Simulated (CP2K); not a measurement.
# C3H7BCl− (SMILES C=C(C)[BH2-]Cl), step by step

Wanted: a structure relaxation (singlet C3H7BCl−, PM3), then energy and forces (triplet C3H7BCl−, PM3), then a structure relaxation (triplet C3H7BCl−, PM3), then energy and forces (singlet C3H7BCl−, PM3) of C3H7BCl. 

The calculation is run with CP2K 2026.2.

1 further run of the same task is left out (it didn't finish).

## (1) The structure to begin with

C3H7BCl−: 12 atoms, total charge -1, spin state singlet. SMILES: `C=C(C)[BH2-]Cl`. Geometry: relaxed at GFN2-xTB. This is one conformer, not always the lowest. The run starts from this shape.

Bond lengths: C1–C2 1.326 Å, C2–C3 1.505 Å, C2–B4 1.614 Å, B4–Cl5 1.904 Å, C1–H6 1.080 Å, C1–H7 1.089 Å, C3–H8 1.092 Å, C3–H9 1.091 Å, C3–H10 1.093 Å, B4–H11 1.203 Å, B4–H12 1.209 Å. Some angles: C1–C2–C3 119.1°, C1–C2–B4 123.8°, C3–C2–B4 117.1°, C2–B4–Cl5 107.2°, C2–C1–H6 121.6°, C2–C1–H7 123.2°, C2–C3–H8 109.8°, C2–C3–H9 109.3°, C2–C3–H10 112.5°, C2–B4–H11 113.4°.

## (2) A geometry optimisation at PM3 (run 1)

File molecule.pdb:

```
HETATM    1 C    MOL A   1      -0.189   1.471   0.584  1.00  0.00           C
HETATM    2 C    MOL A   1      -0.037   0.231   0.140  1.00  0.00           C
HETATM    3 C    MOL A   1       1.293  -0.451   0.313  1.00  0.00           C
HETATM    4 B    MOL A   1      -1.210  -0.616  -0.575  1.00  0.00           B
HETATM    5 Cl   MOL A   1      -0.571  -1.117  -2.297  1.00  0.00          CL
HETATM    6 H    MOL A   1      -1.123   2.001   0.473  1.00  0.00           H
HETATM    7 H    MOL A   1       0.604   2.029   1.080  1.00  0.00           H
HETATM    8 H    MOL A   1       1.169  -1.356   0.911  1.00  0.00           H
HETATM    9 H    MOL A   1       1.672  -0.756  -0.663  1.00  0.00           H
HETATM   10 H    MOL A   1       2.033   0.193   0.796  1.00  0.00           H
HETATM   11 H    MOL A   1      -2.211   0.023  -0.769  1.00  0.00           H
HETATM   12 H    MOL A   1      -1.432  -1.652   0.007  1.00  0.00           H
END
```

File qs.inp:

```
&FORCE_EVAL
  METHOD Quickstep
  &DFT
    CHARGE -1
    &QS
      METHOD PM3
      EPS_DEFAULT 1.0E-10
      &SE
        &COULOMB
          CUTOFF [angstrom] 50
          RC_RANGE [angstrom] 0
        &END COULOMB
        &EXCHANGE
          CUTOFF [angstrom] 50
          RC_RANGE [angstrom] 0
        &END EXCHANGE
      &END SE
    &END QS
    &POISSON
      PERIODIC NONE
      POISSON_SOLVER ANALYTIC
    &END POISSON
    &SCF
      SCF_GUESS ATOMIC
      EPS_SCF 1.0E-06
      MAX_SCF 100
      ADDED_MOS 4
      &DIAGONALIZATION
        ALGORITHM STANDARD
      &END DIAGONALIZATION
      &MIXING
        METHOD DIRECT_P_MIXING
        ALPHA 0.4
      &END MIXING
    &END SCF
    &PRINT
      &MOMENTS
        PERIODIC F
        REFERENCE COM
        MAX_MOMENT 1
      &END MOMENTS
      &MULLIKEN OFF
      &END MULLIKEN
      &HIRSHFELD OFF
      &END HIRSHFELD
    &END PRINT
  &END DFT
  &SUBSYS
    &CELL
      ABC 20.2 19.7 19.4
      PERIODIC NONE
    &END CELL
    &TOPOLOGY
      COORD_FILE_NAME molecule.pdb
      COORD_FILE_FORMAT PDB
      CONN_FILE_FORMAT OFF
      &CENTER_COORDINATES
      &END CENTER_COORDINATES
    &END TOPOLOGY
  &END SUBSYS
&END FORCE_EVAL

&MOTION
  &GEO_OPT
    OPTIMIZER BFGS
    MAX_ITER 100
    MAX_FORCE 4.5E-04
    RMS_FORCE 3.0E-04
  &END GEO_OPT
  &PRINT
    &TRAJECTORY
      &EACH
        GEO_OPT 1
      &END EACH
    &END TRAJECTORY
    &FORCES ON
      &EACH
        GEO_OPT 1
      &END EACH
    &END FORCES
    &RESTART OFF
    &END RESTART
    &RESTART_HISTORY OFF
    &END RESTART_HISTORY
  &END PRINT
&END MOTION

&GLOBAL
  PROJECT qs
  RUN_TYPE GEO_OPT
  PRINT_LEVEL LOW
&END GLOBAL
```

Launch:

```
$ OMP_NUM_THREADS=1 cp2k.psmp -i qs.inp > qs.out 2>&1
```

Output:

```text
CP2K| version string:                                       CP2K version 2026.2
[...]
 GLOBAL| Method name                                                        CP2K
[...]
 GLOBAL| Run type                                                        GEO_OPT
[...]
                             - Atoms:                                         12
[...]
                             - Spherical basis functions:                     27
[...]
 Number of electrons:                                                         30
[...]
     1 P_Mix/Diag. 0.40E+00    0.0     0.75980073       -23.8802067520 -2.39E+01
[...]
  *** SCF run converged in    18 steps ***
[...]
 ENERGY| Total FORCE_EVAL ( QS ) energy [hartree]            -30.893272748207956
[...]
 OPT| Step number                                                              0
[...]
 OPT| Total energy [hartree]                                      -30.8932727482
[...]
 OPT| Step number                                                             20
[...]
 OPT| Total energy [hartree]                                      -30.9002577205
[...]
 OPT| Step number                                                             21
[...]
 OPT| Total energy [hartree]                                      -30.9002584628
[...]
 ***                    GEOMETRY OPTIMIZATION COMPLETED                      ***
[...]
    10 DIIS/Diag.  0.12E-06    0.0     0.00000027       -30.9002584628 -1.22E-12
  *** SCF run converged in    10 steps ***
  Core-core repulsion energy [eV]:                           1982.48717129681268
  Core Hamiltonian energy [eV]:                             -1269.97569218291278
  Two-electron integral energy [eV]:                        -3106.70054682382352
  Electronic energy [eV]:                                   -2823.32596559482454
  Total energy [eV]:                                         -840.83879429801186
  Atomic reference energy [eV]:                               837.69638098087751
  Heat of formation [kcal/mol]:                               -72.46577834882365
[...]
 SE_DIPOLE| Moment [Debye]         -2.59366881      -0.69128862      -1.49947062
 SE_DIPOLE| Derivative [a.u.]       0.00000000       0.00000000       0.00000000
 ENERGY| Total FORCE_EVAL ( QS ) energy [hartree]            -30.900258462798490
[...]
```

Run time: 1.1 s. Hardware: 1 thread of Arm Neoverse N1, shared host; peak memory 0.14 GiB.

The path in brief:

| step | energy from the first frame kept (eV) | largest force (eV/Å) |
| --- | --- | --- |
| 1 | 0.0000 | 0.7619 |
| 2 | -0.0479 | 0.7451 |
| 3 | -0.0664 | 0.3457 |
| 4 | -0.0722 | 0.0639 |
| 5 | -0.0747 | 0.0726 |
| 6 | -0.0758 | 0.0591 |
| 7 | -0.0763 | 0.0328 |
| 8 | -0.0766 | 0.0258 |
| 9 | -0.0768 | 0.0284 |
| 10 | -0.0770 | 0.0224 |
| 11 | -0.0771 | 0.0158 |
| 12 | -0.0773 | 0.0200 |
| 13 | -0.0777 | 0.0472 |
| 14 | -0.0785 | 0.0741 |
| 15 | -0.0796 | 0.0618 |
| 16 | -0.0802 | 0.0376 |
| 17 | -0.0805 | 0.0123 |
| 18 | -0.0805 | 0.0098 |
| 19 | -0.0806 | 0.0099 |
| 20 | -0.0806 | 0.0108 |
| 21 | -0.0806 | 0.0059 |
| 22 | -0.0806 | 0.0059 |

After the run. Bond lengths: C1–C2 1.331 Å, C2–C3 1.480 Å, C2–B4 1.575 Å, B4–Cl5 1.793 Å, C1–H6 1.084 Å, C1–H7 1.087 Å, C3–H8 1.098 Å, C3–H9 1.100 Å, C3–H10 1.100 Å, B4–H11 1.204 Å, B4–H12 1.205 Å. Some angles: C1–C2–C3 122.0°, C1–C2–B4 122.9°, C3–C2–B4 115.1°, C2–B4–Cl5 112.0°, C2–C1–H6 122.0°, C2–C1–H7 123.8°, C2–C3–H8 110.0°, C2–C3–H9 109.7°, C2–C3–H10 113.8°, C2–B4–H11 113.8°.

## (3) The triplet: energy and forces at PM3 (run 2)

File molecule.pdb:

```
HETATM    1 C    MOL A   1       9.957  11.100  10.950  1.00  0.00           C
HETATM    2 C    MOL A   1      10.182   9.893  10.435  1.00  0.00           C
HETATM    3 C    MOL A   1      11.491   9.216  10.567  1.00  0.00           C
HETATM    4 B    MOL A   1       9.084   9.078   9.654  1.00  0.00           B
HETATM    5 Cl   MOL A   1       9.715   8.399   8.120  1.00  0.00          CL
HETATM    6 H    MOL A   1       8.998  11.596  10.849  1.00  0.00           H
HETATM    7 H    MOL A   1      10.701  11.672  11.496  1.00  0.00           H
HETATM    8 H    MOL A   1      11.398   8.344  11.228  1.00  0.00           H
HETATM    9 H    MOL A   1      11.820   8.851   9.583  1.00  0.00           H
HETATM   10 H    MOL A   1      12.285   9.858  10.975  1.00  0.00           H
HETATM   11 H    MOL A   1       8.057   9.685   9.485  1.00  0.00           H
HETATM   12 H    MOL A   1       8.577   8.245  10.362  1.00  0.00           H
END
```

File gas.inp:

```
&GLOBAL
 PROJECT_NAME gas
 RUN_TYPE ENERGY_FORCE
 PRINT_LEVEL MEDIUM
&END

&FORCE_EVAL
 METHOD Quickstep
 &DFT
  CHARGE -1
  MULTIPLICITY 3
  LSD T
  &QS
   METHOD PM3
   EPS_DEFAULT 1.0E-10
   &SE
    &COULOMB
     CUTOFF [angstrom] 50
     RC_RANGE [angstrom] 0
    &END
    &EXCHANGE
     CUTOFF [angstrom] 50
     RC_RANGE [angstrom] 0
    &END
   &END
  &END
  # isolated system
  &POISSON
   PERIODIC NONE
   POISSON_SOLVER ANALYTIC
  &END
  &SCF
   SCF_GUESS ATOMIC
   EPS_SCF 1.0E-06
   MAX_SCF 40
   &OT ON
    MINIMIZER DIIS
    PRECONDITIONER FULL_SINGLE_INVERSE
   &END
   &OUTER_SCF
    EPS_SCF 1.0E-06
    MAX_SCF 8
   &END
  &END
  # extra output
  &PRINT
   &MOMENTS
    PERIODIC F
    REFERENCE COM
    MAX_MOMENT 1
   &END
   &MO_CUBES
    NLUMO 5
    NHOMO -1
    WRITE_CUBE F
   &END
   &HIRSHFELD OFF
   &END
  &END
 &END
 # atoms, cell and kinds
 &SUBSYS
  # vacuum box
  &CELL
   ABC [angstrom] 20.2 19.4 19.4
   PERIODIC NONE
  &END
  &TOPOLOGY
   COORD_FILE_NAME molecule.pdb
   COORD_FILE_FORMAT PDB
   CONN_FILE_FORMAT OFF
   &CENTER_COORDINATES
   &END
  &END
 &END
 &PRINT
  &FORCES ON
  &END
 &END
&END
```

Launch:

```
$ OMP_NUM_THREADS=1 cp2k.psmp -i gas.inp > gas.out 2>&1
```

Output, shortened:

```text
CP2K| version string:                                       CP2K version 2026.2
[...]
 GLOBAL| Method name                                                        CP2K
[...]
 GLOBAL| Run type                                                   ENERGY_FORCE
[...]
                             - Atoms:                                         12
[...]
                             - Spherical basis functions:                     27
[...]
 Number of electrons:                                                         16
[...]
     1 OT DIIS     0.80E-01    0.0     0.14549726       -25.3371001931 -2.53E+01
[...]
    36 OT DIIS     0.80E-01    0.0     0.00000086       -30.8073860302 -3.13E-10
  *** SCF run converged in    36 steps ***
  Core-core repulsion energy [eV]:                           1982.52598657870567
  Core Hamiltonian energy [eV]:                             -1265.25906369987683
  Two-electron integral energy [eV]:                        -3111.15705952869484
  Electronic energy [eV]:                                   -2820.83759346422448
  Total energy [eV]:                                         -838.31160688551870
  Atomic reference energy [eV]:                               837.69638098087751
  Heat of formation [kcal/mol]:                               -14.18744752547063
[...]
 SE_DIPOLE| Moment [Debye]         -2.43559568      -1.41767924      -1.78261526
 SE_DIPOLE| Derivative [a.u.]       0.00000000       0.00000000       0.00000000
 *** WARNING in qs_scf_post_se.F:140 :: Printing of MO cube files not ***
 *** implemented for Semi-Empirical method.                           ***
 ENERGY| Total FORCE_EVAL ( QS ) energy [hartree]            -30.807386030471399
[...]
```

Wall time 2.2 s (1 thread of Arm Neoverse N1, shared host); peak memory 0.14 GiB.

[end of part 1 of 2]
